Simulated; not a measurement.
**HfO7: one candidate of a structure search**

Aim: relax a trial structure of HfO7 and see where it ends.

Method: DFT PBE, scalar-relativistic, plane waves, PAW.

**1. Starting point**

The structure is cubic, space group Fm-3m (No. 225). The conventional cell has a = 6.970 Å, b = 6.970 Å, c = 6.970 Å, α = 90.00°, β = 90.00°, γ = 90.00°. Hf (site symmetry m-3m) has 12 O at 2.46 Å as nearest neighbours. O (site symmetry m-3m) has 12 O at 2.46 Å as nearest neighbours. Around O (site symmetry mmm) lie 2 Hf at 2.46 Å and 10 O at 2.46 Å.

Coordinates:

```
CELL_PARAMETERS angstrom
0.00000 3.48493 3.48493
3.48493 0.00000 3.48493
3.48493 3.48493 0.00000
ATOMIC_POSITIONS crystal
Hf 0.00000 0.00000 0.00000
O 0.50000 0.50000 0.50000
O 0.00000 0.00000 0.50000
O 0.50000 0.00000 0.50000
O 0.00000 0.50000 0.50000
O 0.50000 0.50000 0.00000
O 0.00000 0.50000 0.00000
O 0.50000 0.00000 0.00000
```

A structure generator made this guess: species swapped into a database cell of LiPd7 (Fm-3m, No. 225), with Hf on the Li sites and O on the Pd sites. Its size is a rough estimate.

**2. Probe: one point on a coarse mesh**

Contents of input.yaml:

```yaml
crystal:
  lattice:
    - [0.0, 3.4849309, 3.4849309]
    - [3.4849309, 0.0, 3.4849309]
    - [3.4849309, 3.4849309, 0.0]
  atoms:
    - { symbol: Hf, position: [0.0, 0.0, 0.0] }
    - { symbol: O, position: [0.5, 0.5, 0.5] }
    - { symbol: O, position: [0.0, 0.0, 0.5] }
    - { symbol: O, position: [0.5, 0.0, 0.5] }
    - { symbol: O, position: [0.0, 0.5, 0.5] }
    - { symbol: O, position: [0.5, 0.5, 0.0] }
    - { symbol: O, position: [0.0, 0.5, 0.0] }
    - { symbol: O, position: [0.5, 0.0, 0.0] }
basis:
  ecutwfc: 420
kpoints:
  mp_grid: { grid: [4, 4, 4] }
hamiltonian:
  xc: pbe
scf:
  occupations: { method: gaussian, width: 0.1 }
  lower_state_search: "off"
output:
  forces: true
  stress: true
  eigenvalues: true
```

Run with:

```bash
$ dft run input.yaml --threads 1 --pin off --max-ram 2048MiB --backend cpu --events-out ev --progress --plain --runs-dir out
```

The log of the run, shortened:

```text
[...]
SCF converged after 8 iterations
Free energy (F): -19670.781612 eV
[...]
E sigma→0 (E₀):  -19670.730898 eV
Entropy (-TS):   -0.101428 eV (-12.679 meV/atom)
Fermi energy:    7.384108 eV
[...]
--- Forces (eV/Å), atoms counted from 1 ---
  atom   1  Hf    -0.00000000     0.00000000    -0.00000000
  atom   2  O      0.00000000     0.00000000     0.00000000
  atom   3  O      0.00000000    -0.00000000     0.00000000
  atom   4  O      0.00000000     0.00000000     0.00000000
  atom   5  O      0.00000000    -0.00000000     0.00000000
  atom   6  O      0.00000000    -0.00000000    -0.00000000
  atom   7  O      0.00000000     0.00000000     0.00000000
  atom   8  O      0.00000000    -0.00000000     0.00000000
[...]
--- Stress (GPa, compression-positive) ---
      -24.235690       0.000000      -0.000000
        0.000000     -24.235690       0.000000
        0.000000      -0.000000     -24.235690
  P = ⅓ Tr σ = -24.2357 GPa (-242.357 kbar)
--- Band table (eV; the first three rows and the last of 8) ---
[...]
```

It took 2.3 s on 1 thread of Arm Neoverse V2, shared host; peak memory 0.33 GiB.

From the probe: pressure -24.2 GPa, largest force 0.00 eV/Å, gap on this mesh none (metal). A guess like this is first relaxed loosely on the coarse mesh.

**3. Rough relaxation on the coarse mesh**

Edit input.yaml of step 2 so:

```diff
@@ -27 +27,6 @@
   eigenvalues: true
+relax:
+  adjacent_minimum: "off"
+  f_tol: 0.04
+  max_steps: 70
+  cell: { stress_tol: 0.4 }
```

Run with:

```bash
$ dft run input.yaml --threads 1 --pin off --max-ram 2048MiB --backend cpu --events-out ev --progress --plain --runs-dir out
```

The log of the run:

```text
Warning: RAYON_NUM_THREADS=1 ignored (pool sized by the plan → 1); use --threads N
Engine: dft, aarch64-unknown-linux-gnu
Pseudopotentials: kind: paw
Pseudopotential: Hf, paw, valence charge 26, recommended cutoff 420 eV (normal), Hf.paw
Pseudopotential: O, paw, valence charge 6, recommended cutoff 420 eV (normal), O.paw
Functional definition: PBE
  parameter kappa = 0.804
  parameter beta = 0.06672455060314922
  exchange = pbe_x(kappa = kappa, mu = beta*pi^2/3)
  correlation = pbe_c(beta = beta)
Crystal: 8 atoms, lattice volume = 84.647 Å³
Basis set: ecut = 420 eV, 1639 PW (Γ), exchange–correlation on 72×72×72 points (8 copies of the dense FFT grid, shifted against one another)
Bands: 42, of which v1, the nominal top of the filled ones, is band 34 counted from 1 (33 counted from 0)
Symmetry: 48 space group operations
Space group: Fm-3m (ITA 225), of the structure as read, at distance tolerance 4.4e-5 Å
k-points: 8 of 64
Non-local potential: Hf, projectors of the file, l = 0: 3, l = 1: 2, l = 2: 2, l = 3: 3
Non-local potential: O, projectors of the file, l = 0: 2, l = 1: 2, l = 2: 1
PAW form: soft (Blöchl's): semilocal exchange-correlation on the pseudo side does not see the compensation charge
PAW one-centre angular grid: Hf, 590 points (default); XC on 64 Gauss nodes
PAW one-centre angular grid: O, 110 points (default); XC on 64 Gauss nodes
Initial density: superposition of atomic densities (neutral atoms: chi_scale 0, normalization atom), corrected by the library's trained network
Initial wavefunctions: pseudopotential atomic-orbital guess
Functional: x = pbe(κ = 0.804, μ = 0.2195149727645171), c = pbe(β = 0.06672455060314922)
SCF iter   1: F=—  HF=-19670.788453 eV  |F-HF|=—  |Δ(HF+E_count)|=         —  Δρ=1.28e-2  dr2=4.35e-2  ethr=1.77e-3  ⟨swp⟩=5.4  Hψ=1024  notcnv=0
preconditioner: auto → Kerker (q_TF=auto, 2.631 Å⁻¹)  [metal: Δε(μ)=0.045 eV  Ē_g=12.124 eV  σ=0.100 eV  W_gap=0.24  n_scr=26 (ndim 8)  ℏωp=32.8 eV  f_vac=0.000  D(μ)=20.33/eV (n_scr^D=410)]
SCF iter   2: F=—  HF=-19670.782131 eV  |F-HF|=—  |Δ(HF+E_count)|=   6.32e-3  Δρ=3.26e-3  dr2=5.02e-3  ethr=6.40e-5  ⟨swp⟩=2.8  Hψ=538  notcnv=0
SCF iter   3: F=—  HF=-19670.781605 eV  |F-HF|=—  |Δ(HF+E_count)|=   5.27e-4  Δρ=1.36e-3  dr2=1.03e-3  ethr=7.38e-6  ⟨swp⟩=2.0  Hψ=385  notcnv=0
SCF iter   4: F=—  HF=-19670.781595 eV  |F-HF|=—  |Δ(HF+E_count)|=   9.97e-6  Δρ=8.16e-4  dr2=4.44e-4  ethr=1.52e-6  ⟨swp⟩=2.0  Hψ=473  notcnv=0
SCF iter   5: F=—  HF=-19670.781627 eV  |F-HF|=—  |Δ(HF+E_count)|=   3.23e-5  Δρ=2.12e-4  dr2=4.06e-5  ethr=6.53e-7  ⟨swp⟩=2.0  Hψ=513  notcnv=0
SCF iter   6: F=—  HF=-19670.781612 eV  |F-HF|=—  |Δ(HF+E_count)|=   1.44e-5  Δρ=6.94e-5  dr2=2.65e-6  ethr=5.97e-8  ⟨swp⟩=2.0  Hψ=564  notcnv=0
SCF iter   7: F=—  HF=-19670.781612 eV  |F-HF|=—  |Δ(HF+E_count)|=   2.22e-7  Δρ=2.54e-5  dr2=2.58e-7  ethr=3.89e-9  ⟨swp⟩=2.0  Hψ=600  notcnv=0
SCF iter   8: F=—  HF=-19670.781612 eV  |F-HF|=—  |Δ(HF+E_count)|=   6.85e-8  Δρ=4.56e-6  dr2=1.96e-8  ethr=1.47e-10  ⟨swp⟩=5.9  Hψ=1197  notcnv=0
SCF iter   9: F=-19670.781612 eV  HF=-19670.781612 eV  |F-HF|=3.61e-9  |Δ(HF+E_count)|=   3.72e-8  Δρ=1.41e-6  dr2=2.07e-9  ethr=2.88e-11  ⟨swp⟩=4.0  Hψ=951  notcnv=0
SCF 1 converged in 9 iterations: F = -19670.781612 eV  dr2 = 2.07e-9
relax step   1: F+E_penalty+E_count = -19670.78161212 eV  Δ(F+E_penalty+E_count) = +0.000e0 eV  max|allowed force component| = 2.524e-28 eV/Å  Δτ_max = 0.0000 Å  P = -24.235 GPa  Ω = 84.647 Å³  (9 SCF iters, dr2 threshold 1.00e-7 eV, accepted)
Crystal: 8 atoms, lattice volume = 72.861 Å³
Basis set: ecut = 420 eV, 1411 PW (Γ), exchange–correlation on 72×72×72 points (8 copies of the dense FFT grid, shifted against one another)
Initial density: handed on by an earlier stage of this run
Initial wavefunctions: those handed on with the density
SCF iter   1: F=—  HF=-19672.422766 eV  |F-HF|=—  |Δ(HF+E_count)|=         —  Δρ=5.22e-2  dr2=3.21e0  ethr=3.10e-3  ⟨swp⟩=7.2  Hψ=1139  notcnv=0
preconditioner: auto → Kerker (q_TF=auto, 2.697 Å⁻¹)  [metal: Δε(μ)=0.047 eV  Ē_g=12.810 eV  σ=0.100 eV  W_gap=0.25  n_scr=26 (ndim 8)  ℏωp=35.3 eV  f_vac=0.000  D(μ)=18.28/eV (n_scr^D=338)]
SCF iter   2: F=—  HF=-19672.241037 eV  |F-HF|=—  |Δ(HF+E_count)|=   1.82e-1  Δρ=2.86e-2  dr2=1.07e0  ethr=3.10e-3  ⟨swp⟩=1.0  Hψ=400  notcnv=0
SCF iter   3: F=—  HF=-19672.124394 eV  |F-HF|=—  |Δ(HF+E_count)|=   1.17e-1  Δρ=5.40e-3  dr2=5.36e-2  ethr=1.58e-3  ⟨swp⟩=2.0  Hψ=364  notcnv=0  defer=13
SCF iter   4: F=—  HF=-19672.096791 eV  |F-HF|=—  |Δ(HF+E_count)|=   2.76e-2  Δρ=3.34e-3  dr2=1.24e-2  ethr=7.88e-5  ⟨swp⟩=2.0  Hψ=608  notcnv=0  defer=15
SCF iter   5: F=—  HF=-19672.093709 eV  |F-HF|=—  |Δ(HF+E_count)|=   3.08e-3  Δρ=1.19e-3  dr2=9.21e-4  ethr=1.82e-5  ⟨swp⟩=2.0  Hψ=583  notcnv=0  defer=15
SCF iter   6: F=—  HF=-19672.093654 eV  |F-HF|=—  |Δ(HF+E_count)|=   5.52e-5  Δρ=2.60e-4  dr2=3.33e-5  ethr=1.35e-6  ⟨swp⟩=2.0  Hψ=396  notcnv=0  defer=15
SCF iter   7: F=—  HF=-19672.093660 eV  |F-HF|=—  |Δ(HF+E_count)|=   5.37e-6  Δρ=9.75e-5  dr2=5.96e-6  ethr=4.90e-8  ⟨swp⟩=2.0  Hψ=596  notcnv=0  defer=15
SCF iter   8: F=—  HF=-19672.093660 eV  |F-HF|=—  |Δ(HF+E_count)|=   1.59e-7  Δρ=3.18e-5  dr2=8.47e-7  ethr=8.76e-9  ⟨swp⟩=2.1  Hψ=547  notcnv=0  defer=15
SCF iter   9: F=-19672.093660 eV  HF=-19672.093660 eV  |F-HF|=1.37e-9  |Δ(HF+E_count)|=   2.30e-7  Δρ=7.34e-6  dr2=5.70e-8  ethr=1.18e-9  ⟨swp⟩=8.8  Hψ=1123  notcnv=0
SCF 2 converged in 9 iterations: F = -19672.093660 eV  dr2 = 5.70e-8
relax step   2: F+E_penalty+E_count = -19672.09366004 eV  Δ(F+E_penalty+E_count) = -1.312e0 eV  max|allowed force component| = 1.483e-28 eV/Å  Δτ_max = 0.0000 Å  P = -6.971 GPa  Ω = 72.861 Å³  energy of the carried Pulay correction = +7.445e-2 eV  (9 SCF iters, dr2 threshold 8.00e-7 eV, accepted)
Crystal: 8 atoms, lattice volume = 68.990 Å³
Basis set: ecut = 420 eV, 1363 PW (Γ), exchange–correlation on 72×72×72 points (8 copies of the dense FFT grid, shifted against one another)
iter 1 solved again at ethr=6.14e-4 eV; its pass at ethr=3.10e-3 eV (dr2=4.18e-1 eV) is discarded
SCF iter   1: F=—  HF=-19672.223490 eV  |F-HF|=—  |Δ(HF+E_count)|=         —  Δρ=1.95e-2  dr2=4.18e-1  ethr=6.14e-4  ⟨swp⟩=1.0  Hψ=1496  notcnv=0
preconditioner: auto → Kerker (q_TF=auto, 2.722 Å⁻¹)  [metal: Δε(μ)=0.057 eV  Ē_g=12.931 eV  σ=0.100 eV  W_gap=0.30  n_scr=14 (ndim 8)  ℏωp=36.3 eV  f_vac=0.000  D(μ)=16.55/eV (n_scr^D=330)]
SCF iter   2: F=—  HF=-19672.197693 eV  |F-HF|=—  |Δ(HF+E_count)|=   2.58e-2  Δρ=1.06e-2  dr2=1.41e-1  ethr=6.14e-4  ⟨swp⟩=1.0  Hψ=336  notcnv=0
SCF iter   3: F=—  HF=-19672.180019 eV  |F-HF|=—  |Δ(HF+E_count)|=   1.77e-2  Δρ=2.07e-3  dr2=7.53e-3  ethr=2.08e-4  ⟨swp⟩=1.0  Hψ=336  notcnv=0
SCF iter   4: F=—  HF=-19672.176233 eV  |F-HF|=—  |Δ(HF+E_count)|=   3.79e-3  Δρ=1.43e-3  dr2=2.04e-3  ethr=1.11e-5  ⟨swp⟩=2.0  Hψ=536  notcnv=0
SCF iter   5: F=—  HF=-19672.175758 eV  |F-HF|=—  |Δ(HF+E_count)|=   4.76e-4  Δρ=3.33e-4  dr2=6.27e-5  ethr=3.00e-6  ⟨swp⟩=2.0  Hψ=575  notcnv=0
SCF iter   6: F=—  HF=-19672.175729 eV  |F-HF|=—  |Δ(HF+E_count)|=   2.84e-5  Δρ=8.18e-5  dr2=3.53e-6  ethr=9.22e-8  ⟨swp⟩=2.9  Hψ=616  notcnv=0
SCF iter   7: F=—  HF=-19672.175731 eV  |F-HF|=—  |Δ(HF+E_count)|=   1.64e-6  Δρ=3.45e-5  dr2=6.41e-7  ethr=1.18e-9  ⟨swp⟩=5.5  Hψ=1391  notcnv=0
SCF iter   8: F=-19672.175731 eV  HF=-19672.175731 eV  |F-HF|=1.02e-8  |Δ(HF+E_count)|=   1.41e-7  Δρ=8.06e-6  dr2=5.09e-8  ethr=9.42e-10  ⟨swp⟩=4.1  Hψ=1031  notcnv=0
SCF 3 converged in 8 iterations: F = -19672.175731 eV  dr2 = 5.09e-8
relax step   3: F+E_penalty+E_count = -19672.17573074 eV  Δ(F+E_penalty+E_count) = -8.207e-2 eV  max|allowed force component| = 1.436e-29 eV/Å  Δτ_max = 0.0000 Å  P = +2.891 GPa  Ω = 68.990 Å³  energy of the carried Pulay correction = +1.014e-1 eV  (8 SCF iters, dr2 threshold 8.00e-7 eV, accepted)
[... 10 lines left out ...]
relax step   4: F+E_penalty+E_count = -19672.17704974 eV  Δ(F+E_penalty+E_count) = -1.319e-3 eV  max|allowed force component| = 1.646e-29 eV/Å  Δτ_max = 0.0000 Å  P = -0.189 GPa  Ω = 70.082 Å³  energy of the carried Pulay correction = +9.367e-2 eV  (6 SCF iters, dr2 threshold 8.00e-7 eV, accepted)
[... 11 lines left out ...]
relax step   5: F+E_penalty+E_count = -19672.13930824 eV  Δ(F+E_penalty+E_count) = +3.774e-2 eV  max|allowed force component| = 9.627e-30 eV/Å  Δτ_max = 0.0000 Å  P = -1.234 GPa  Ω = 70.082 Å³  stress off target by 1.23e0 GPa  SCF on the basis re-selected at this cell (its energy is not comparable with the rows above)  (6 SCF iters)
[... 11 lines left out ...]
relax step   6: F+E_penalty+E_count = -19672.14441096 eV  Δ(F+E_penalty+E_count) = -5.103e-3 eV  max|allowed force component| = 6.631e-29 eV/Å  Δτ_max = 0.0000 Å  P = +0.032 GPa  Ω = 69.639 Å³  energy of the carried Pulay correction = +3.433e-3 eV  (6 SCF iters, dr2 threshold 8.00e-7 eV, accepted)
iter 1 solved again at ethr=1.33e-7 eV; its pass at ethr=3.10e-3 eV (dr2=9.08e-5 eV) is discarded
SCF iter   1: F=—  HF=-19672.140389 eV  |F-HF|=—  |Δ(HF+E_count)|=         —  Δρ=9.00e-5  dr2=9.66e-7  ethr=1.33e-7  ⟨swp⟩=3.0  Hψ=1911  notcnv=0
preconditioner: auto → Kerker (q_TF=auto, 2.717 Å⁻¹)  [metal: Δε(μ)=0.053 eV  Ē_g=12.829 eV  σ=0.100 eV  W_gap=0.28  n_scr=14 (ndim 8)  ℏωp=36.1 eV  f_vac=0.000  D(μ)=16.08/eV (n_scr^D=330)]
SCF iter   2: F=—  HF=-19672.140420 eV  |F-HF|=—  |Δ(HF+E_count)|=   3.14e-5  Δρ=4.47e-5  dr2=2.37e-7  ethr=1.42e-9  ⟨swp⟩=2.0  Hψ=559  notcnv=0
SCF iter   3: F=—  HF=-19672.140421 eV  |F-HF|=—  |Δ(HF+E_count)|=   3.09e-7  Δρ=1.63e-5  dr2=4.13e-8  ethr=3.49e-10  ⟨swp⟩=2.2  Hψ=564  notcnv=0
SCF iter   4: F=—  HF=-19672.140421 eV  |F-HF|=—  |Δ(HF+E_count)|=   4.16e-8  Δρ=4.12e-6  dr2=5.56e-9  ethr=6.07e-11  ⟨swp⟩=3.0  Hψ=664  notcnv=0
iter 5 did not close the SCF: its close was put off for the readings that it lacked (scf_convergence_deferred on its scf_iter line)
SCF iter   5: F=-19672.140421 eV  HF=-19672.140421 eV  |F-HF|=2.55e-10  |Δ(HF+E_count)|=   2.19e-9  Δρ=9.93e-7  dr2=8.97e-10  ethr=8.17e-12  ⟨swp⟩=2.0  Hψ=571  notcnv=0
SCF iter   6: F=-19672.140421 eV  HF=-19672.140421 eV  |F-HF|=3.64e-11  |Δ(HF+E_count)|=  5.09e-11  Δρ=2.60e-7  dr2=9.04e-11  ethr=1.32e-12  ⟨swp⟩=1.4  Hψ=1048  notcnv=0
SCF 7 converged in 6 iterations: F = -19672.140421 eV  dr2 = 9.04e-11
relax step   7: F+E_penalty+E_count = -19672.14042063 eV  Δ(F+E_penalty+E_count) = +3.990e-3 eV  max|allowed force component| = 4.595e-29 eV/Å  Δτ_max = 0.0000 Å  P = -0.019 GPa  Ω = 69.639 Å³  stress off target by 1.86e-2 GPa  SCF on the basis re-selected at this cell (its energy is not comparable with the rows above)  (6 SCF iters)
basis re-selected at this cell: Δ(F+E_penalty+E_count) = +3.990e-3 eV, ΔP = -0.051 GPa vs the last step (what re-selecting the basis moved, of the pressure what is left beyond the Pulay correction that the steps carried, after the strain that the cell walked since its last selection, with what the two solves' SCF thresholds leave and, on support functions, any second-order correction that the steps lacked; it is no measure of the basis error at this ecutwfc). This SCF's stress stands 1.86e-2 GPa from its target on what of the cell is left free (relax.cell.stress_tol is 4.00e-1 GPa) and its largest allowed force component is 4.60e-29 eV/Å (relax.f_tol is 4.00e-2 eV/Å): within both
SCF converged after 6 iterations
Free energy (F): -19672.140421 eV
Harris-Foulkes:  -19672.140421 eV  (|F-HF|=3.64e-11)
Internal energy: -19672.060015 eV  (E = F + TS)
E sigma→0 (E₀):  -19672.100218 eV
Entropy (-TS):   -0.080405 eV (-10.051 meV/atom)
Fermi energy:    10.631080 eV
--- Per-component energies (eV) ---
  E_band       = -78.878401
  E_kinetic    = 1601.558977
  E_local      = -7313.702578  (includes V_loc(G=0)·N_el)
  E_nonlocal   = -903.449004
  E_hartree    = 3123.860086
  E_xc         = -802.173391
  E_vxc        = -906.445699  (∫ρ·V_xc dr)
  E_paw        = -8018.827570  (= ΣΔE_a)
  E_vpaw       = 1195.424345  (= ΣTr[D̂ρ^β])
  E_aug_tail   = 0.015924  (compensation charges beyond the density's cutoff)
  E_ewald      = -7359.342460
  E_smearing   = -0.080405  (= −TS)
  E_closure    = 0.000000  (closes the sum)
  Σ components = -19672.140421   (vs F -19672.140421, Δ=0.00e0)
--- Forces (eV/Å), atoms counted from 1 ---
  atom   1  Hf    -0.00000000    -0.00000000     0.00000000
  atom   2  O      0.00000000     0.00000000    -0.00000000
  atom   3  O      0.00000000    -0.00000000     0.00000000
  atom   4  O      0.00000000    -0.00000000    -0.00000000
  atom   5  O      0.00000000    -0.00000000     0.00000000
  atom   6  O      0.00000000    -0.00000000     0.00000000
  atom   7  O      0.00000000    -0.00000000    -0.00000000
  atom   8  O      0.00000000    -0.00000000    -0.00000000
  max |Σ_I F_I| component: 3.63e-28 eV/Å
--- Stress (GPa, compression-positive) ---
       -0.018585       0.000000       0.000000
        0.000000      -0.018585       0.000000
        0.000000       0.000000      -0.018585
  P = ⅓ Tr σ = -0.0186 GPa (-0.186 kbar)
--- Band table (eV; the first three rows and the last of 8) ---
  k-point 0: bands = ["-51.0334", "-19.6419", "-19.6419", "-19.6419", "-9.8930", "-6.6565", "-6.6565", "-6.6565", "-5.4135", "-5.3312", "-5.3312", "-0.9656", "-0.9656", "-0.9656", "-0.9485", "-0.9483", "-0.9483", "-0.9483", "4.1327", "4.5806", "4.5806", "4.5806", "5.8298", "5.8298", "5.8298", "9.1997", "9.1997", "9.1997", "10.4355", "10.4355", "10.4355", "11.1774", "11.1774", "11.1774", "11.4659", "11.4659", "12.0108", "12.0108", "12.0108", "14.8551", "14.8551", "15.7379"]
  k-point 1: bands = ["-51.0332", "-19.6779", "-19.6487", "-19.6487", "-9.4366", "-7.1274", "-6.4681", "-6.4681", "-5.5306", "-5.5306", "-5.5244", "-0.9651", "-0.9466", "-0.9466", "-0.9442", "-0.9407", "-0.9356", "-0.9356", "4.5124", "4.9483", "4.9483", "5.2416", "5.5831", "6.2556", "6.2556", "8.1939", "8.1939", "9.4063", "9.6121", "10.1618", "10.1618", "10.5712", "10.5712", "10.8963", "10.9094", "11.3071", "11.3071", "11.8830", "11.8830", "15.3942", "15.3942", "16.3719"]
  k-point 2: bands = ["-51.0331", "-19.7132", "-19.6555", "-19.6555", "-8.3217", "-8.3046", "-6.1206", "-6.1206", "-5.8845", "-5.8845", "-5.5551", "-0.9645", "-0.9411", "-0.9411", "-0.9398", "-0.9337", "-0.9086", "-0.9086", "4.1185", "5.3779", "5.3779", "5.7048", "6.8683", "6.8683", "7.4571", "7.4895", "7.4895", "8.4063", "9.0545", "9.0545", "9.1570", "9.7321", "10.4430", "10.4430", "10.5235", "11.2668", "11.2668", "11.7372", "11.7372", "15.7004", "15.7004", "16.7955"]
  k-point 7: bands = ["-51.0330", "-19.6919", "-19.6919", "-19.6725", "-7.5830", "-7.5830", "-7.5076", "-6.9445", "-5.6880", "-5.6880", "-5.2840", "-0.9421", "-0.9373", "-0.9373", "-0.9367", "-0.9324", "-0.9084", "-0.9084", "4.9564", "5.7572", "6.1263", "6.1263", "6.2727", "6.6704", "7.5477", "7.5477", "7.5645", "8.1166", "8.1166", "8.4276", "8.9983", "9.7155", "10.1787", "10.3365", "10.3365", "10.5494", "11.1862", "11.1862", "11.3122", "16.7968", "17.3051", "17.6248"]
--- Relaxed structure (5 steps of the walk, 5 accepted, 2 SCFs on fresh bases) ---
  F+E_penalty+E_count = -19672.14042063 eV   max|allowed force component| = 4.595e-29 eV/Å   (the final SCF, on the basis selected at the relaxed cell)
  cell:  # Å, volume = 69.6388 Å³
    - [-9.681206862501623e-34, 3.2654305083853776, 3.2654305083853776]
    - [3.2654305083853776, -5.095372032895589e-34, 3.2654305083853776]
    - [3.2654305083853776, 3.2654305083853776, -5.095372032895588e-35]
  atoms:
    - { symbol: Hf, position: [-3.054515455898423e-33, 3.293994994091821e-33, 9.038049878925658e-34] }
    - { symbol: O, position: [0.49999999999999994, 0.49999999999999994, 0.49999999999999994] }
    - { symbol: O, position: [-2.1574827939773757e-34, -2.1574827939773757e-34, 0.49999999999999994] }
    - { symbol: O, position: [0.49999999999999994, 0.0, 0.4999999999999999] }
    - { symbol: O, position: [0.0, 0.49999999999999994, 0.4999999999999999] }
    - { symbol: O, position: [0.49999999999999994, 0.49999999999999994, 0.0] }
    - { symbol: O, position: [0.0, 0.49999999999999994, 0.0] }
    - { symbol: O, position: [0.49999999999999994, 0.0, 0.0] }
```

It took 14 s on 1 thread of Arm Neoverse V2, shared host; peak memory 0.35 GiB.

The steps of the relaxation:

| step | energy from step 1 (eV/cell) | largest force component (eV/Å) | pressure (GPa) | volume (Å³) |
| --- | --- | --- | --- | --- |
| 1 | 0.0000 | 0.0000 | -24.24 | 84.65 |
| 2 | -1.3120 | 0.0000 | -6.97 | 72.86 |
| 3 | -1.3941 | 0.0000 | 2.89 | 68.99 |
| 4 | -1.3954 | 0.0000 | -0.19 | 70.08 |
| 5 | -1.3577 | 0.0000 | -1.23 | 70.08 |
| 6 | -1.3628 | 0.0000 | 0.03 | 69.64 |
| 7 | -1.3588 | 0.0000 | -0.02 | 69.64 |

Step 1 is the start. Steps 5, 7 each repeat the geometry before them on a plane-wave basis chosen anew, so the energy can jump there without any move.

Lengths and angles in the start's conventional setting:

|  | before | after | change |
| --- | --- | --- | --- |
| a (Å) | 6.970 | 6.531 | -6.3 % |
| b (Å) | 6.970 | 6.531 | -6.3 % |
| c (Å) | 6.970 | 6.531 | -6.3 % |
| volume (Å³/atom) | 10.58 | 8.70 | -17.7 % |
| shortest distance (Å) | 2.464 | 2.309 | -6.3 % |
| space group (0.01 Å) | Fm-3m | Fm-3m | same |

The run keeps the 48 symmetry operations of the start, so it could not have lowered the symmetry.

[end of part 1 of 2]
